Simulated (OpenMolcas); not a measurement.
**A workflow on C3H5Ga (SMILES C#[C][GaH][CH3])**

Wanted: a series of 9 runs (UHF/6-31G*, CASSCF(2,2)/6-31G*, CASPT2(2,2)/6-31G*, CASPT2[IPEA 0](2,2)/6-31G*, SC-NEVPT2(2,2)/6-31G*, PC-NEVPT2(2,2)/6-31G*, MC-PDFT[tPBE](2,2)/6-31G*, MC-PDFT[ftPBE](2,2)/6-31G*, and more) of C3H5Ga. 

The results are computed with OpenMolcas 26.06.

## (1) Starting point

The species is C3H5Ga (9 atoms), meant as a singlet with charge 0. SMILES: `C#[C][GaH][CH3]`. The C4–H7 distance was set to 2.404 Å, away from the relaxed value. At this shape a bond of the SMILES string is far longer than usual.

Bond lengths: C1–C2 1.210 Å, C2–Ga3 1.925 Å, Ga3–C4 1.958 Å, C1–H5 1.066 Å, Ga3–H6 1.564 Å, C4–H8 1.090 Å, C4–H9 1.094 Å. Angles: C1–C2–Ga3 179.3°, C2–Ga3–C4 117.4°, C2–C1–H5 179.8°, C2–Ga3–H6 117.1°, C4–Ga3–H6 125.5°, Ga3–C4–H8 112.6°, Ga3–C4–H9 109.4°, H8–C4–H9 108.7°.

## (2) A single-point energy at UHF/6-31G(d) (spherical functions) (run 1)

The input, step1.input:

```
* C3H5Ga Hartree-Fock
&gateway
baslib
$CurrDir
coord
9
angstrom
C        0.797045       1.902464      -1.917535
C        0.248345       1.830864      -0.841635
Ga      -0.632855       1.696864       0.864865
C       -1.737755       0.113164       1.187565
H        1.282045       1.968764      -2.864935
H       -0.409055       2.868764       1.876665
H       -0.451400      -1.877200       0.782100
H       -2.136855       0.079364       2.201165
H       -2.572655       0.102164       0.481165
basis
6-31Gs
group
NoSym
&seward
&scf
uhf
scramble
0.25
prorbitals
0
```

The basis set 6-31G* is read from a file made from the Basis Set Exchange's data (not shown).

On the command line:

```console
export MOLCAS_MEM=1860
pymolcas step1.input > step1.log
```

The program printed:

```text
--- Start Module: gateway ---
[...]
--- Stop Module: gateway /rc=_RC_ALL_IS_WELL_ ---
--- Start Module: seward ---
[...]
      Basis functions           84
--- Stop Module: seward /rc=_RC_ALL_IS_WELL_ ---
[...]
--- Start Module: scf ---
[...]
       Convergence after  29 Iterations
[...]
::    Total SCF energy                              -2039.2745458039
[...]
      Total spin, S                                     0.5724986913
[...]
      Total electronic charge=   54.000000
      Total            charge=   -0.000000
[...]
      Dipole Moment (debye):
      Origin of the operator (angstrom)=   -0.5115    1.5121    0.3933
                   X= -6.8478E-01               Y=  1.9706E-01               Z=  5.7193E-02           Total=  7.1486E-01
      Quadrupole Moment (debye*angstrom):
[...]
--- Stop Module: scf /rc=_RC_ALL_IS_WELL_ ---
[...]
```

It took 14 s on 1 thread of Intel Xeon Platinum 8259CL at 2.50GHz (Skylake/Cascade Lake), shared host; peak memory 0.46 GiB.

## (3) A single-point energy at CASSCF(2,2)/6-31G(d) (spherical functions) (run 2)

The input, step2.input:

```
&GATEWAY
  BasLib=$CurrDir
  Coord
  9
  angstrom
  C        0.797045       1.902464      -1.917535
  C        0.248345       1.830864      -0.841635
  Ga      -0.632855       1.696864       0.864865
  C       -1.737755       0.113164       1.187565
  H        1.282045       1.968764      -2.864935
  H       -0.409055       2.868764       1.876665
  H       -0.451400      -1.877200       0.782100
  H       -2.136855       0.079364       2.201165
  H       -2.572655       0.102164       0.481165
  Basis=6-31Gs
  Group=NoSym

&SEWARD

&RASSCF
  FileOrb=$CurrDir/step1.UnaOrb
  Spin=1
  Nactel=2 0 0
  Inactive=26
  Ras2=2
  OrbListing=Few
```

The basis set 6-31G* is read from a file made from the Basis Set Exchange's data (not shown).

On the command line:

```console
export MOLCAS_MEM=1860
pymolcas step2.input > step2.log
```

The program printed:

```text
--- Start Module: gateway ---
[...]
--- Stop Module: gateway /rc=_RC_ALL_IS_WELL_ ---
--- Start Module: seward ---
[...]
      Basis functions           84
--- Stop Module: seward /rc=_RC_ALL_IS_WELL_ ---
[...]
--- Start Module: rasscf ---
[...]
      Number of active orbitals                  2
[...]
      Spin quantum number                      0.0
[...]
      Active orbitals                            2
[...]
      Number of CSFs                             3
[...]
      Number of root(s) required                 1
[...]
      Convergence after 11 iterations
[...]
      printout of CI-coefficients larger than  0.05 for root  1
      energy=   -2039.286357
      conf/sym  11     Coeff  Weight
             1  20  -0.89116 0.79416
             3  02   0.45369 0.20584
      Natural orbitals and occupation numbers for root  1
      sym 1:   1.588329   0.411671
      ************************************************************************************************************************
      *                                                    Final results                                                     *
[...]
::    RASSCF root number  1 Total energy:  -2039.28635664
[...]
      Total electronic charge=   54.000000
      Total            charge=   -0.000000
[...]
      Dipole Moment (debye):
      Origin of the operator (angstrom)=   -0.5115    1.5121    0.3933
                   X= -7.4131E-01               Y=  3.3796E-01               Z=  6.5864E-02           Total=  8.1737E-01
      Quadrupole Moment (debye*angstrom):
[...]
--- Stop Module: rasscf /rc=_RC_ALL_IS_WELL_ ---
[...]
```

Run time: 11 s. Hardware: 1 thread of Intel Xeon Platinum 8259CL at 2.50GHz (Skylake/Cascade Lake), shared host; peak memory 0.46 GiB.

Runs 3 to 4 aren't shown in full; the table further down has their settings and results.

## (4) A single-point energy at SC-NEVPT2(2,2)/6-31G(d) (spherical functions) (run 5)

The input, step5.inp:

```
* C3H5Ga NEVPT2
&gateway
baslib=$CurrDir
coord
9
angstrom
C        0.797045       1.902464      -1.917535
C        0.248345       1.830864      -0.841635
Ga      -0.632855       1.696864       0.864865
C       -1.737755       0.113164       1.187565
H        1.282045       1.968764      -2.864935
H       -0.409055       2.868764       1.876665
H       -0.451400      -1.877200       0.782100
H       -2.136855       0.079364       2.201165
H       -2.572655       0.102164       0.481165
basis=6-31Gs
group=NoSym
&seward
&rasscf
fileorb=$CurrDir/step2.RasOrb
spin=1
nactel=2 0 0
inactive=26
ras2=2
orblisting=Few
&caspt2
sc-nevpt2
frozen=12
```

The basis set 6-31G* is read from a file made from the Basis Set Exchange's data (not shown).

On the command line:

```console
export MOLCAS_MEM=1860
pymolcas step5.inp > step5.log
```

The program printed:

```text
--- Start Module: gateway ---
[...]
--- Stop Module: gateway /rc=_RC_ALL_IS_WELL_ ---
[...]
      Basis functions           84
[...]
--- Start Module: rasscf ---
[...]
      Number of active orbitals                  2
[...]
      Spin quantum number                      0.0
[...]
      Active orbitals                            2
[...]
      Number of CSFs                             3
[...]
      Number of root(s) required                 1
[...]
      Convergence after  4 iterations
[...]
      printout of CI-coefficients larger than  0.05 for root  1
      energy=   -2039.286357
      conf/sym  11     Coeff  Weight
             1  20  -0.89116 0.79416
             3  02   0.45369 0.20584
      Natural orbitals and occupation numbers for root  1
      sym 1:   1.588330   0.411670
      ************************************************************************************************************************
      *                                                    Final results                                                     *
[...]
::    RASSCF root number  1 Total energy:  -2039.28635664
[...]
      Total electronic charge=   54.000000
      Total            charge=   -0.000000
[...]
      Dipole Moment (debye):
      Origin of the operator (angstrom)=   -0.5115    1.5121    0.3933
                   X= -7.4134E-01               Y=  3.3797E-01               Z=  6.5874E-02           Total=  8.1740E-01
      Quadrupole Moment (debye*angstrom):
[...]
--- Stop Module: rasscf /rc=_RC_ALL_IS_WELL_ ---
[...]
--- Start Module: caspt2 ---
[...]
      E2 (Variational):          -0.5892857388
[...]
      E2 (Variational):          -0.5892191226
      Total energy:           -2039.8755757639
[...]
      Reference weight:           0.83588
[...]
::    SC-NEVPT2 Root  1     Total energy:  -2039.87557576
[...]
--- Stop Module: caspt2 /rc=_RC_ALL_IS_WELL_ ---
[...]
```

Wall time 10 s (1 thread of Intel Xeon Platinum 8259CL at 2.50GHz (Skylake/Cascade Lake), shared host); peak memory 0.46 GiB.

Runs 6 to 8 aren't shown in full; the table further down has their settings and results.

## (5) A single-point energy at MRCI(2,2)/6-31G(d) (spherical functions) (run 9)

The input, step9.inp:

```
* C3H5Ga MRCI
>>> EXPORT MOLCAS_PRINT=2

&GATEWAY
  BasLib=$CurrDir
  Coord
  9
  angstrom
  C        0.797045       1.902464      -1.917535
  C        0.248345       1.830864      -0.841635
  Ga      -0.632855       1.696864       0.864865
  C       -1.737755       0.113164       1.187565
  H        1.282045       1.968764      -2.864935
  H       -0.409055       2.868764       1.876665
  H       -0.451400      -1.877200       0.782100
  H       -2.136855       0.079364       2.201165
  H       -2.572655       0.102164       0.481165
  Basis=6-31Gs
  Group=NoSym

&SEWARD

&RASSCF
  FileOrb=$CurrDir/step2.RasOrb
  Spin=1
  Nactel=2 0 0
  Inactive=26
  Ras2=2
  OrbListing=Few

&MOTRA
  LumOrb
  Frozen=12

&GUGA
  Electrons=30
  Spin=1
  Inactive=14
  Active=2
  CIAll=1

&MRCI
  SDCI
```

The basis set 6-31G* is read from a file made from the Basis Set Exchange's data (not shown).

On the command line:

```console
export MOLCAS_MEM=1860
pymolcas step9.inp > step9.log
```

The program printed:

```text
--- Start Module: gateway ---
[...]
--- Stop Module: gateway /rc=_RC_ALL_IS_WELL_ ---
[...]
      Basis functions           84
[...]
      Number of active orbitals                  2
[...]
      Spin quantum number                      0.0
[...]
      Active orbitals                            2
[...]
      Number of CSFs                             3
[...]
      Number of root(s) required                 1
[...]
      Convergence after  4 iterations
[...]
      printout of CI-coefficients larger than  0.05 for root  1
      energy=   -2039.286357
      conf/sym  11     Coeff  Weight
             1  20  -0.89116 0.79416
             3  02   0.45369 0.20584
      Natural orbitals and occupation numbers for root  1
      sym 1:   1.588330   0.411670
      ************************************************************************************************************************
      *                                                    Final results                                                     *
[...]
::    RASSCF root number  1 Total energy:  -2039.28635664
[...]
      Dipole Moment (debye):
      Origin of the operator (angstrom)=   -0.5115    1.5121    0.3933
                   X= -7.4134E-01               Y=  3.3797E-01               Z=  6.5874E-02           Total=  8.1740E-01
      Quadrupole Moment (debye*angstrom):
[...]
--- Start Module: guga ---
[...]
--- Stop Module: guga /rc=_RC_ALL_IS_WELL_ ---
[...]
       (But an ACPF correction will be computed)
       USE THE DEFAULT ACPF G-VALUE GFAC=   6.6666666666666666E-002
[...]
                      CI ENERGY: -2039.80426757
[...]
                ACPF CORRECTION:    -0.07357437
[...]
      Total electronic charge=   54.000000
      Total            charge=    0.000000
[...]
     ACPF CORRECTION:     -0.07357437
[...]
  CI State   1     Total energy:  -2039.80426757     QDav:     -0.07963778     QACPF:     -0.07357437
[...]
```

Wall time 65 s (1 thread of Intel Xeon Platinum 8259CL at 2.50GHz (Skylake/Cascade Lake), shared host); peak memory 0.47 GiB.

## (6) All runs side by side

```csv
run,level,scramble,active rule,energy (Eh),dipole moment (D) of the reference,wall time
1,UHF/6-31G* (spherical functions),0.25,–,-2039.274546,0.71,14 s
2,"CASSCF(2,2)/6-31G* (spherical functions)",–,uhf natural orbitals,-2039.286357,0.82,11 s
3,"CASPT2(2,2)/6-31G* (spherical functions)",–,uhf natural orbitals,-2039.877259,0.82,9 s
4,"CASPT2[IPEA 0](2,2)/6-31G* (spherical functions)",–,uhf natural orbitals,-2039.879323,0.82,10 s
5,"SC-NEVPT2(2,2)/6-31G* (spherical functions)",–,uhf natural orbitals,-2039.875576,0.82,10 s
6,"PC-NEVPT2(2,2)/6-31G* (spherical functions)",–,uhf natural orbitals,-2039.875642,0.82,9.3 s
7,"MC-PDFT[tPBE](2,2)/6-31G* (spherical functions)",–,uhf natural orbitals,-2041.165409,0.82,9.6 s
8,"MC-PDFT[ftPBE](2,2)/6-31G* (spherical functions)",–,uhf natural orbitals,-2041.471314,0.82,9 s
9,"MRCI(2,2)/6-31G* (spherical functions)",–,uhf natural orbitals,-2039.804268,0.82,65 s
```

## (7) What came out

| quantity | value |
| --- | --- |
| run 9, MRCI(2,2)/6-31G*: total energy | -2039.80427 Eh |
| run 9, MRCI(2,2)/6-31G*: dipole moment (CASSCF density) | 0.82 D |

Below the UHF energy at the same shape and in the same basis (6-31G*): CASSCF(2,2) -11.8 mEh; CASPT2(2,2) -602.7 mEh; CASPT2[IPEA 0](2,2) -604.8 mEh; SC-NEVPT2(2,2) -601.0 mEh; PC-NEVPT2(2,2) -601.1 mEh; MRCI(2,2) -529.7 mEh. Active-space methods hold only the correlation inside their space unless a perturbation or CI step follows. Spin contamination of the reference: run 1 ⟨S²⟩ = 0.90. Where it is this large, the reference is a mixture of spin states, and values that rest on it are in doubt. All runs together took 2.5 min, the longest 65 s.
